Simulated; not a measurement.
# Bi3Mo: from a guess to a relaxed structure, part 2 of 4

Aim: relax a trial structure of Bi3Mo and see where it ends.

DFT PBE, scalar-relativistic, plane waves, PAW.

## Step 3: Rough relaxation on the coarse mesh

input.yaml

```yaml
crystal:
  lattice:
    - [0.0, 5.13060109, 5.13060109]
    - [5.13060109, 0.0, 5.13060109]
    - [5.13060109, 5.13060109, 0.0]
  atoms:
    - { symbol: Bi, position: [0.125, 0.125, 0.125] }
    - { symbol: Bi, position: [0.125, 0.125, 0.625] }
    - { symbol: Bi, position: [0.125, 0.625, 0.125] }
    - { symbol: Bi, position: [0.625, 0.125, 0.125] }
    - { symbol: Bi, position: [0.0, 0.0, 0.0] }
    - { symbol: Bi, position: [0.25, 0.25, 0.25] }
    - { symbol: Mo, position: [0.75, 0.75, 0.75] }
    - { symbol: Mo, position: [0.5, 0.5, 0.5] }
basis:
  ecutwfc: 420
kpoints:
  mp_grid: { grid: [4, 4, 4] }
hamiltonian:
  xc: pbe
scf:
  occupations: { method: gaussian, width: 0.1 }
  lower_state_search: "off"
output:
  forces: true
  stress: true
  eigenvalues: true
relax:
  adjacent_minimum: "off"
  f_tol: 0.04
  max_steps: 70
  cell: { stress_tol: 0.4 }
```

Started as:

```
$ dft run input.yaml --threads 1 --pin off --max-ram 2560MiB --backend cpu --events-out ev --progress --plain --runs-dir out
```

The program printed:

```text
Warning: RAYON_NUM_THREADS=1 ignored (pool sized by the plan → 1); use --threads N
Engine: dft, aarch64-unknown-linux-gnu
Pseudopotentials: kind: paw
Pseudopotential: Bi, paw, valence charge 15, recommended cutoff 420 eV (normal), Bi.paw
Pseudopotential: Mo, paw, valence charge 14, recommended cutoff 420 eV (normal), Mo.paw
Functional definition: PBE
  parameter kappa = 0.804
  parameter beta = 0.06672455060314922
  exchange = pbe_x(kappa = kappa, mu = beta*pi^2/3)
  correlation = pbe_c(beta = beta)
Crystal: 8 atoms, lattice volume = 270.106 Å³
Basis set: ecut = 420 eV, 5209 PW (Γ), exchange–correlation on 100×100×100 points (8 copies of the dense FFT grid, shifted against one another)
Bands: 71, of which v1, the nominal top of the filled ones, is band 59 counted from 1 (58 counted from 0)
Symmetry: 48 space group operations
Space group: Fd-3m (ITA 227), of the structure as read, at distance tolerance 6.5e-5 Å
k-points: 8 of 64
Non-local potential: Bi, projectors of the file, l = 0: 2, l = 1: 2, l = 2: 2, l = 3: 2
Non-local potential: Mo, projectors of the file, l = 0: 3, l = 1: 2, l = 2: 2, l = 3: 1
PAW form: soft (Blöchl's): semilocal exchange-correlation on the pseudo side does not see the compensation charge
PAW one-centre angular grid: Bi, 590 points (default); XC on 64 Gauss nodes
PAW one-centre angular grid: Mo, 590 points (default); XC on 64 Gauss nodes
Initial density: superposition of atomic densities (neutral atoms: chi_scale 0, normalization atom), corrected by the library's trained network
Initial wavefunctions: pseudopotential atomic-orbital guess
Functional: x = pbe(κ = 0.804, μ = 0.2195149727645171), c = pbe(β = 0.06672455060314922)
SCF iter   1: F=—  HF=-84234.412718 eV  |F-HF|=—  |Δ(HF+E_count)|=         —  Δρ=7.30e-3  dr2=4.53e-1  ethr=1.77e-3  ⟨swp⟩=8.9  Hψ=2715  notcnv=0
preconditioner: auto → Kerker (q_TF=auto, 2.377 Å⁻¹)  [metal: Δε(μ)=0.007 eV  Ē_g=5.378 eV  σ=0.100 eV  W_gap=0.04  n_scr=58 (ndim 8)  ℏωp=13.9 eV  f_vac=0.000  D(μ)=26.11/eV (n_scr^D=330)]
SCF iter   2: F=—  HF=-84234.385852 eV  |F-HF|=—  |Δ(HF+E_count)|=   2.69e-2  Δρ=3.76e-3  dr2=1.31e-1  ethr=3.84e-4  ⟨swp⟩=1.0  Hψ=656  notcnv=0
SCF iter   3: F=—  HF=-84234.375166 eV  |F-HF|=—  |Δ(HF+E_count)|=   1.07e-2  Δρ=7.17e-4  dr2=3.29e-3  ethr=1.11e-4  ⟨swp⟩=1.0  Hψ=555  notcnv=0
SCF iter   4: F=—  HF=-84234.374940 eV  |F-HF|=—  |Δ(HF+E_count)|=   2.26e-4  Δρ=2.48e-4  dr2=2.64e-4  ethr=2.79e-6  ⟨swp⟩=2.0  Hψ=715  notcnv=0
SCF iter   5: F=—  HF=-84234.374978 eV  |F-HF|=—  |Δ(HF+E_count)|=   3.87e-5  Δρ=7.96e-5  dr2=3.34e-5  ethr=2.23e-7  ⟨swp⟩=2.0  Hψ=945  notcnv=0
SCF iter   6: F=—  HF=-84234.374785 eV  |F-HF|=—  |Δ(HF+E_count)|=   1.94e-4  Δρ=1.78e-5  dr2=1.46e-6  ethr=2.83e-8  ⟨swp⟩=2.0  Hψ=651  notcnv=0
SCF iter   7: F=—  HF=-84234.374785 eV  |F-HF|=—  |Δ(HF+E_count)|=   1.61e-7  Δρ=5.68e-6  dr2=2.02e-7  ethr=1.24e-9  ⟨swp⟩=2.0  Hψ=736  notcnv=0
SCF iter   8: F=-84234.374785 eV  HF=-84234.374785 eV  |F-HF|=3.05e-8  |Δ(HF+E_count)|=   1.16e-8  Δρ=2.40e-6  dr2=4.29e-8  ethr=8.47e-11  ⟨swp⟩=13.2  Hψ=2950  notcnv=0
SCF 1 converged in 8 iterations: F = -84234.374785 eV  dr2 = 4.29e-8
relax step   1: F+E_penalty+E_count = -84234.37478472 eV  Δ(F+E_penalty+E_count) = +0.000e0 eV  max|allowed force component| = 6.939e-18 eV/Å  Δτ_max = 0.0000 Å  P = +60.147 GPa  Ω = 270.106 Å³  (8 SCF iters, dr2 threshold 1.00e-7 eV, accepted)
Crystal: 8 atoms, lattice volume = 311.566 Å³
Basis set: ecut = 420 eV, 6081 PW (Γ), exchange–correlation on 100×100×100 points (8 copies of the dense FFT grid, shifted against one another)
Initial density: handed on by an earlier stage of this run
Initial wavefunctions: those handed on with the density
iter 1 solved again at ethr=1.31e-3 eV; its pass at ethr=3.10e-3 eV (dr2=1.55e0 eV) is discarded
SCF iter   1: F=—  HF=-84246.615059 eV  |F-HF|=—  |Δ(HF+E_count)|=         —  Δρ=1.28e-2  dr2=1.36e0  ethr=1.31e-3  ⟨swp⟩=1.0  Hψ=3080  notcnv=0
preconditioner: auto → Kerker (q_TF=auto, 2.321 Å⁻¹)  [metal: Δε(μ)=0.029 eV  Ē_g=4.884 eV  σ=0.100 eV  W_gap=0.16  n_scr=58 (ndim 8)  ℏωp=13.0 eV  f_vac=0.000  D(μ)=38.44/eV (n_scr^D=536)]
SCF iter   2: F=—  HF=-84246.552307 eV  |F-HF|=—  |Δ(HF+E_count)|=   6.28e-2  Δρ=6.98e-3  dr2=3.92e-1  ethr=1.15e-3  ⟨swp⟩=1.0  Hψ=568  notcnv=0
SCF iter   3: F=—  HF=-84246.525260 eV  |F-HF|=—  |Δ(HF+E_count)|=   2.70e-2  Δρ=1.13e-3  dr2=8.66e-3  ethr=3.32e-4  ⟨swp⟩=1.0  Hψ=568  notcnv=0
SCF iter   4: F=—  HF=-84246.525373 eV  |F-HF|=—  |Δ(HF+E_count)|=   1.14e-4  Δρ=3.09e-4  dr2=8.46e-4  ethr=7.34e-6  ⟨swp⟩=2.0  Hψ=692  notcnv=0
SCF iter   5: F=—  HF=-84246.525465 eV  |F-HF|=—  |Δ(HF+E_count)|=   9.15e-5  Δρ=9.33e-5  dr2=4.28e-5  ethr=7.17e-7  ⟨swp⟩=2.0  Hψ=730  notcnv=0
SCF iter   6: F=—  HF=-84246.525240 eV  |F-HF|=—  |Δ(HF+E_count)|=   2.25e-4  Δρ=2.71e-5  dr2=3.68e-6  ethr=3.63e-8  ⟨swp⟩=2.0  Hψ=986  notcnv=0
SCF iter   7: F=-84246.525242 eV  HF=-84246.525242 eV  |F-HF|=2.14e-7  |Δ(HF+E_count)|=   2.14e-6  Δρ=9.08e-6  dr2=3.77e-7  ethr=6.78e-10  ⟨swp⟩=9.0  Hψ=2730  notcnv=0
SCF 2 converged in 7 iterations: F = -84246.525242 eV  dr2 = 3.77e-7
relax step   2: F+E_penalty+E_count = -84246.52524222 eV  Δ(F+E_penalty+E_count) = -1.215e1 eV  max|allowed force component| = 2.780e-16 eV/Å  Δτ_max = 0.0000 Å  P = +36.200 GPa  Ω = 311.566 Å³  energy of the carried Pulay correction = -1.408e-2 eV  (7 SCF iters, dr2 threshold 8.00e-7 eV, accepted)
Crystal: 8 atoms, lattice volume = 357.066 Å³
Basis set: ecut = 420 eV, 6879 PW (Γ), exchange–correlation on 100×100×100 points (8 copies of the dense FFT grid, shifted against one another)
iter 1 solved again at ethr=1.89e-3 eV; its pass at ethr=3.10e-3 eV (dr2=2.23e0 eV) is discarded
SCF iter   1: F=—  HF=-84254.550623 eV  |F-HF|=—  |Δ(HF+E_count)|=         —  Δρ=1.33e-2  dr2=2.05e0  ethr=1.89e-3  ⟨swp⟩=1.0  Hψ=2969  notcnv=0
preconditioner: auto → Kerker (q_TF=auto, 2.269 Å⁻¹)  [metal: Δε(μ)=0.047 eV  Ē_g=4.553 eV  σ=0.100 eV  W_gap=0.25  n_scr=64 (ndim 8)  ℏωp=12.1 eV  f_vac=0.000  D(μ)=46.66/eV (n_scr^D=700)]
SCF iter   2: F=—  HF=-84254.475604 eV  |F-HF|=—  |Δ(HF+E_count)|=   7.50e-2  Δρ=6.92e-3  dr2=5.40e-1  ethr=1.74e-3  ⟨swp⟩=1.0  Hψ=568  notcnv=0
SCF iter   3: F=—  HF=-84254.450348 eV  |F-HF|=—  |Δ(HF+E_count)|=   2.53e-2  Δρ=9.92e-4  dr2=6.95e-3  ethr=4.58e-4  ⟨swp⟩=1.0  Hψ=568  notcnv=0
SCF iter   4: F=—  HF=-84254.451140 eV  |F-HF|=—  |Δ(HF+E_count)|=   7.92e-4  Δρ=3.01e-4  dr2=9.78e-4  ethr=5.89e-6  ⟨swp⟩=2.0  Hψ=624  notcnv=0
SCF iter   5: F=—  HF=-84254.451283 eV  |F-HF|=—  |Δ(HF+E_count)|=   1.43e-4  Δρ=1.06e-4  dr2=6.89e-5  ethr=8.29e-7  ⟨swp⟩=2.0  Hψ=727  notcnv=0
SCF iter   6: F=—  HF=-84254.451084 eV  |F-HF|=—  |Δ(HF+E_count)|=   1.99e-4  Δρ=3.37e-5  dr2=6.12e-6  ethr=5.84e-8  ⟨swp⟩=2.0  Hψ=983  notcnv=0
SCF iter   7: F=-84254.451089 eV  HF=-84254.451088 eV  |F-HF|=5.02e-7  |Δ(HF+E_count)|=   4.31e-6  Δρ=1.12e-5  dr2=6.76e-7  ethr=6.78e-10  ⟨swp⟩=9.1  Hψ=2783  notcnv=0
SCF 3 converged in 7 iterations: F = -84254.451089 eV  dr2 = 6.76e-7
relax step   3: F+E_penalty+E_count = -84254.45108874 eV  Δ(F+E_penalty+E_count) = -7.926e0 eV  max|allowed force component| = 1.128e-16 eV/Å  Δτ_max = 0.0000 Å  P = +21.050 GPa  Ω = 357.066 Å³  energy of the carried Pulay correction = -2.740e-2 eV  (7 SCF iters, dr2 threshold 8.00e-7 eV, accepted)
[... from here on, the SCF cycles and remarks between the steps are left out ...]
relax step   4: F+E_penalty+E_count = -84259.28904444 eV  Δ(F+E_penalty+E_count) = -4.838e0 eV  max|allowed force component| = 1.970e-16 eV/Å  Δτ_max = 0.0000 Å  P = +10.938 GPa  Ω = 406.792 Å³  energy of the carried Pulay correction = -3.996e-2 eV  (8 SCF iters, dr2 threshold 8.00e-7 eV, accepted)
relax step   5: F+E_penalty+E_count = -84261.59975960 eV  Δ(F+E_penalty+E_count) = -2.311e0 eV  max|allowed force component| = 1.586e-16 eV/Å  Δτ_max = 0.0000 Å  P = +3.104 GPa  Ω = 460.934 Å³  energy of the carried Pulay correction = -5.176e-2 eV  (7 SCF iters, dr2 threshold 8.00e-7 eV, accepted)
relax step   6: F+E_penalty+E_count = -84261.82401889 eV  Δ(F+E_penalty+E_count) = -2.243e-1 eV  max|allowed force component| = 1.203e-16 eV/Å  Δτ_max = 0.0000 Å  P = -0.224 GPa  Ω = 486.552 Å³  energy of the carried Pulay correction = -5.678e-2 eV  (6 SCF iters, dr2 threshold 8.00e-7 eV, accepted)
relax step   7: F+E_penalty+E_count = -84263.41381655 eV  Δ(F+E_penalty+E_count) = -1.590e0 eV  max|allowed force component| = 1.781e-16 eV/Å  Δτ_max = 0.0000 Å  P = +4.592 GPa  Ω = 486.552 Å³  stress off target by 4.59e0 GPa  SCF on the basis re-selected at this cell (its energy is not comparable with the rows above)  (8 SCF iters)
relax step   8: F+E_penalty+E_count = -84264.26111514 eV  Δ(F+E_penalty+E_count) = -8.473e-1 eV  max|allowed force component| = 1.515e-16 eV/Å  Δτ_max = 0.0000 Å  P = +2.679 GPa  Ω = 524.719 Å³  energy of the carried Pulay correction = -4.613e-3 eV  (7 SCF iters, dr2 threshold 8.00e-7 eV, accepted)
relax step   9: F+E_penalty+E_count = -84264.88332910 eV  Δ(F+E_penalty+E_count) = -6.222e-1 eV  max|allowed force component| = 4.049e-17 eV/Å  Δτ_max = 0.0000 Å  P = +0.648 GPa  Ω = 589.340 Å³  energy of the carried Pulay correction = -1.496e-2 eV  (8 SCF iters, dr2 threshold 8.00e-7 eV, accepted)
relax step  10: F+E_penalty+E_count = -84264.93670863 eV  Δ(F+E_penalty+E_count) = -5.338e-2 eV  max|allowed force component| = 4.677e-17 eV/Å  Δτ_max = 0.0000 Å  P = -0.009 GPa  Ω = 620.167 Å³  energy of the carried Pulay correction = -2.098e-2 eV  (6 SCF iters, dr2 threshold 8.00e-7 eV, accepted)
Basis set: ecut = 420 eV, 12039 PW (Γ), exchange–correlation on 128×128×128 points (8 copies of the dense FFT grid, shifted against one another)
iter 1 solved again at ethr=3.62e-5 eV; its pass at ethr=3.10e-3 eV (dr2=4.27e-2 eV) is discarded
SCF iter   1: F=—  HF=-84264.716654 eV  |F-HF|=—  |Δ(HF+E_count)|=         —  Δρ=1.35e-3  dr2=1.32e-2  ethr=3.62e-5  ⟨swp⟩=2.0  Hψ=2742  notcnv=0
preconditioner: auto → LDOS  [metal: Δε(μ)=0.000 eV  Ē_g=3.461 eV  σ=0.100 eV  W_gap=0.00  n_scr=88 (ndim 8)  ℏωp=9.2 eV  f_vac=0.323  D(μ)=92.89/eV (n_scr^D=1458)  β→1.0]
SCF iter   2: F=—  HF=-84264.955574 eV  |F-HF|=—  |Δ(HF+E_count)|=   2.39e-1  Δρ=1.07e-3  dr2=1.91e-2  ethr=1.12e-5  ⟨swp⟩=2.0  Hψ=750  notcnv=0
SCF iter   3: F=—  HF=-84264.950569 eV  |F-HF|=—  |Δ(HF+E_count)|=   5.01e-3  Δρ=3.70e-4  dr2=2.12e-3  ethr=1.12e-5  ⟨swp⟩=1.0  Hψ=568  notcnv=0
SCF iter   4: F=—  HF=-84264.954677 eV  |F-HF|=—  |Δ(HF+E_count)|=   4.11e-3  Δρ=1.62e-4  dr2=5.23e-4  ethr=1.80e-6  ⟨swp⟩=1.0  Hψ=568  notcnv=0
SCF iter   5: F=—  HF=-84264.954877 eV  |F-HF|=—  |Δ(HF+E_count)|=   2.00e-4  Δρ=9.01e-5  dr2=1.51e-4  ethr=4.44e-7  ⟨swp⟩=1.0  Hψ=568  notcnv=0
SCF iter   6: F=—  HF=-84264.954892 eV  |F-HF|=—  |Δ(HF+E_count)|=   1.47e-5  Δρ=2.25e-5  dr2=1.02e-5  ethr=1.28e-7  ⟨swp⟩=1.0  Hψ=568  notcnv=0
SCF iter   7: F=—  HF=-84264.955238 eV  |F-HF|=—  |Δ(HF+E_count)|=   3.46e-4  Δρ=6.24e-6  dr2=7.29e-7  ethr=8.63e-9  ⟨swp⟩=2.0  Hψ=635  notcnv=0
SCF iter   8: F=—  HF=-84264.955238 eV  |F-HF|=—  |Δ(HF+E_count)|=   5.64e-8  Δρ=1.44e-6  dr2=3.03e-8  ethr=6.18e-10  ⟨swp⟩=1.8  Hψ=592  notcnv=0
SCF iter   9: F=-84264.955238 eV  HF=-84264.955238 eV  |F-HF|=1.96e-9  |Δ(HF+E_count)|=   3.04e-9  Δρ=4.05e-7  dr2=2.31e-9  ethr=4.34e-12  ⟨swp⟩=6.5  Hψ=2412  notcnv=0
SCF 11 converged in 9 iterations: F = -84264.955238 eV  dr2 = 2.31e-9
relax step  11: F+E_penalty+E_count = -84264.95523764 eV  Δ(F+E_penalty+E_count) = -1.853e-2 eV  max|allowed force component| = 4.340e-17 eV/Å  Δτ_max = 0.0000 Å  P = +0.030 GPa  Ω = 620.167 Å³  stress off target by 2.97e-2 GPa  SCF on the basis re-selected at this cell (its energy is not comparable with the rows above)  (9 SCF iters)
basis re-selected at this cell: Δ(F+E_penalty+E_count) = -1.853e-2 eV, ΔP = +0.038 GPa vs the last step (what re-selecting the basis moved, of the pressure what is left beyond the Pulay correction that the steps carried, after the strain that the cell walked since its last selection, with what the two solves' SCF thresholds leave and, on support functions, any second-order correction that the steps lacked; it is no measure of the basis error at this ecutwfc). The dense FFT grid was sized anew with the basis: this SCF ran on 64×64×64 points, the steps before it on 60×60×60, so part of this shift can come from that change (see relax.cell in the input reference). This SCF's stress stands 2.97e-2 GPa from its target on what of the cell is left free (relax.cell.stress_tol is 4.00e-1 GPa) and its largest allowed force component is 4.34e-17 eV/Å (relax.f_tol is 4.00e-2 eV/Å): within both
SCF converged after 9 iterations
Free energy (F): -84264.955238 eV
Harris-Foulkes:  -84264.955238 eV  (|F-HF|=1.96e-9)
Internal energy: -84264.493617 eV  (E = F + TS)
E sigma→0 (E₀):  -84264.724427 eV
Entropy (-TS):   -0.461621 eV (-57.703 meV/atom)
Fermi energy:    1.843018 eV
--- Per-component energies (eV) ---
  E_band       = -1963.010210
  E_kinetic    = 2684.322540
  E_local      = -19035.910530  (includes V_loc(G=0)·N_el)
  E_nonlocal   = 3658.063827
  E_hartree    = 7014.072326
  E_xc         = -1248.875286
  E_vxc        = -1287.996809  (∫ρ·V_xc dr)
  E_paw        = -70386.203182  (= ΣΔE_a)
  E_vpaw       = -2009.632931  (= ΣTr[D̂ρ^β])
  E_aug_tail   = -0.002513  (compensation charges beyond the density's cutoff)
  E_ewald      = -6949.960798
  E_smearing   = -0.461621  (= −TS)
  E_closure    = 0.000000  (closes the sum)
  Σ components = -84264.955238   (vs F -84264.955238, Δ=0.00e0)
--- Forces (eV/Å), atoms counted from 1 ---
  atom   1  Bi     0.00000000    -0.00000000     0.00000000
  atom   2  Bi     0.00000000    -0.00000000     0.00000000
  atom   3  Bi     0.00000000    -0.00000000    -0.00000000
  atom   4  Bi     0.00000000    -0.00000000    -0.00000000
  atom   5  Bi     0.00000000     0.00000000     0.00000000
  atom   6  Bi    -0.00000000    -0.00000000    -0.00000000
  atom   7  Mo    -0.00000000    -0.00000000    -0.00000000
  atom   8  Mo     0.00000000     0.00000000     0.00000000
  max |Σ_I F_I| component: 2.78e-17 eV/Å
--- Stress (GPa, compression-positive) ---
        0.029740       0.000000       0.000000
        0.000000       0.029740       0.000000
        0.000000       0.000000       0.029740
  P = ⅓ Tr σ = 0.0297 GPa (0.297 kbar)
--- Band table (eV; the first three rows and the last of 8) ---
  k-point 0: bands = ["-58.8879", "-58.8879", "-33.0181", "-33.0181", "-33.0181", "-33.0181", "-33.0181", "-33.0181", "-21.2957", "-21.2957", "-21.2957", "-21.1078", "-21.1078", "-21.0857", "-21.0857", "-21.0857", "-21.0451", "-21.0451", "-20.8848", "-20.7912", "-20.7912", "-20.7912", "-20.7775", "-20.7775", "-20.7775", "-20.7211", "-20.7211", "-20.7188", "-20.7188", "-20.7188", "-20.7175", "-20.7175", "-20.7175", "-20.7127", "-20.7127", "-20.6301", "-20.6301", "-20.6301", "-10.5888", "-9.4455", "-8.5481", "-8.5481", "-8.5481", "-5.9329", "-1.7189", "-1.7189", "-1.7189", "1.0238", "1.0238", "1.3687", "1.4642", "1.4642", "1.4642", "1.7786", "1.7786", "1.7786", "1.8696", "1.8696", "1.9001", "1.9001", "1.9186", "1.9186", "1.9186", "2.0331", "2.0331", "2.0331", "2.1642", "2.1642", "2.1642", "2.1916", "3.9443"]
  k-point 1: bands = ["-58.8879", "-58.8879", "-33.0181", "-33.0181", "-33.0181", "-33.0181", "-33.0181", "-33.0181", "-21.2942", "-21.2942", "-21.2796", "-21.1291", "-21.1045", "-21.1045", "-21.0879", "-21.0879", "-21.0522", "-21.0522", "-20.8482", "-20.7867", "-20.7867", "-20.7792", "-20.7775", "-20.7696", "-20.7696", "-20.7237", "-20.7237", "-20.7187", "-20.7186", "-20.7186", "-20.7176", "-20.7176", "-20.7175", "-20.7155", "-20.7155", "-20.6515", "-20.6330", "-20.6330", "-10.5232", "-9.7145", "-8.5486", "-8.5486", "-8.1673", "-6.2226", "-1.6724", "-1.6724", "-1.3275", "0.6838", "0.9408", "0.9408", "1.2601", "1.2601", "1.5022", "1.7048", "1.7048", "1.7829", "1.8374", "1.8374", "1.8598", "1.8709", "1.8709", "1.8848", "1.8848", "1.9727", "1.9727", "2.0378", "2.1660", "2.4959", "2.7036", "2.7036", "4.2997"]
  k-point 2: bands = ["-58.8879", "-58.8879", "-33.0181", "-33.0181", "-33.0181", "-33.0181", "-33.0181", "-33.0181", "-21.2928", "-21.2928", "-21.2533", "-21.1757", "-21.0972", "-21.0972", "-21.0939", "-21.0939", "-21.0590", "-21.0590", "-20.8266", "-20.7850", "-20.7850", "-20.7775", "-20.7538", "-20.7538", "-20.7418", "-20.7326", "-20.7326", "-20.7182", "-20.7182", "-20.7178", "-20.7178", "-20.7175", "-20.7173", "-20.7170", "-20.7170", "-20.6917", "-20.6360", "-20.6360", "-10.4237", "-9.9469", "-8.5492", "-8.5492", "-7.7706", "-6.5873", "-1.6222", "-1.6222", "-0.6396", "-0.1147", "0.7866", "0.7866", "1.1812", "1.1812", "1.4956", "1.6704", "1.6704", "1.7424", "1.8292", "1.8292", "1.8557", "1.8557", "1.8766", "1.8766", "1.8873", "1.9857", "1.9894", "1.9894", "2.1679", "2.6997", "3.0170", "3.0170", "4.1767"]
  k-point 7: bands = ["-58.8879", "-58.8879", "-33.0181", "-33.0181", "-33.0181", "-33.0181", "-33.0181", "-33.0181", "-21.2897", "-21.2897", "-21.2186", "-21.2186", "-21.1055", "-21.1055", "-21.0791", "-21.0791", "-21.0746", "-21.0746", "-20.7917", "-20.7917", "-20.7706", "-20.7706", "-20.7503", "-20.7503", "-20.7433", "-20.7433", "-20.7206", "-20.7206", "-20.7180", "-20.7180", "-20.7177", "-20.7177", "-20.7175", "-20.7175", "-20.7139", "-20.7139", "-20.6431", "-20.6431", "-10.2207", "-10.2207", "-8.5504", "-8.5504", "-7.1744", "-7.1744", "-1.5230", "-1.5230", "-0.2108", "-0.2108", "0.3239", "0.3239", "1.3969", "1.3969", "1.5103", "1.5103", "1.7732", "1.7732", "1.8097", "1.8097", "1.8481", "1.8481", "1.8638", "1.8638", "1.9105", "1.9105", "2.0379", "2.0379", "2.0660", "2.0660", "3.5742", "3.5742", "4.4793"]
--- Relaxed structure (9 steps of the walk, 9 accepted, 2 SCFs on fresh bases) ---
  F+E_penalty+E_count = -84264.95523764 eV   max|allowed force component| = 4.340e-17 eV/Å   (the final SCF, on the basis selected at the relaxed cell)
  cell:  # Å, volume = 620.1667 Å³
    - [4.1702434477056985e-33, 6.768506037321238, 6.768506037321238]
    - [6.768506037321238, 3.0062695998756836e-33, 6.768506037321238]
    - [6.768506037321238, 6.768506037321238, 1.5970806715607113e-33]
  atoms:
    - { symbol: Bi, position: [0.12499999999999999, 0.12499999999999999, 0.12499999999999999] }
    - { symbol: Bi, position: [0.12499999999999999, 0.12499999999999999, 0.6249999999999999] }
    - { symbol: Bi, position: [0.125, 0.6249999999999999, 0.125] }
    - { symbol: Bi, position: [0.6249999999999999, 0.125, 0.125] }
    - { symbol: Bi, position: [1.3149636450919985e-34, -1.2723178267960658e-34, -3.993004949470909e-35] }
    - { symbol: Bi, position: [0.24999999999999997, 0.24999999999999997, 0.24999999999999997] }
    - { symbol: Mo, position: [0.75, 0.75, 0.75] }
    - { symbol: Mo, position: [0.49999999999999994, 0.49999999999999994, 0.49999999999999994] }
```

Run time: 2.4 min. Hardware: 1 thread of Arm Neoverse V2, shared host; peak memory 0.88 GiB.

Step by step:

```
step  energy from step 1 (eV/cell)  largest force component (eV/Å)  pressure (GPa)  volume (Å³)
   1                        0.0000                          0.0000           60.15       270.11
   2                      -12.1505                          0.0000           36.20       311.57
   3                      -20.0763                          0.0000           21.05       357.07
   4                      -24.9143                          0.0000           10.94       406.79
   5                      -27.2250                          0.0000            3.10       460.93
   6                      -27.4492                          0.0000           -0.22       486.55
   7                      -29.0390                          0.0000            4.59       486.55
   8                      -29.8863                          0.0000            2.68       524.72
   9                      -30.5085                          0.0000            0.65       589.34
  10                      -30.5619                          0.0000           -0.01       620.17
  11                      -30.5805                          0.0000            0.03       620.17
```

Step 1 is the start. Steps 7, 11 each repeat the geometry before them on a plane-wave basis chosen anew, so the energy can jump there without any move.

Lengths and angles in the start's conventional setting:

|  | before | after | change |
| --- | --- | --- | --- |
| a (Å) | 10.261 | 13.537 | +31.9 % |
| b (Å) | 10.261 | 13.537 | +31.9 % |
| c (Å) | 10.261 | 13.537 | +31.9 % |
| volume (Å³/atom) | 33.76 | 77.52 | +129.6 % |
| shortest distance (Å) | 2.222 | 2.931 | +31.9 % |
| space group (0.01 Å) | Fd-3m | Fd-3m | same |

The run keeps the 48 symmetry operations of the start, so it could not have lowered the symmetry.

[end of part 2 of 4]
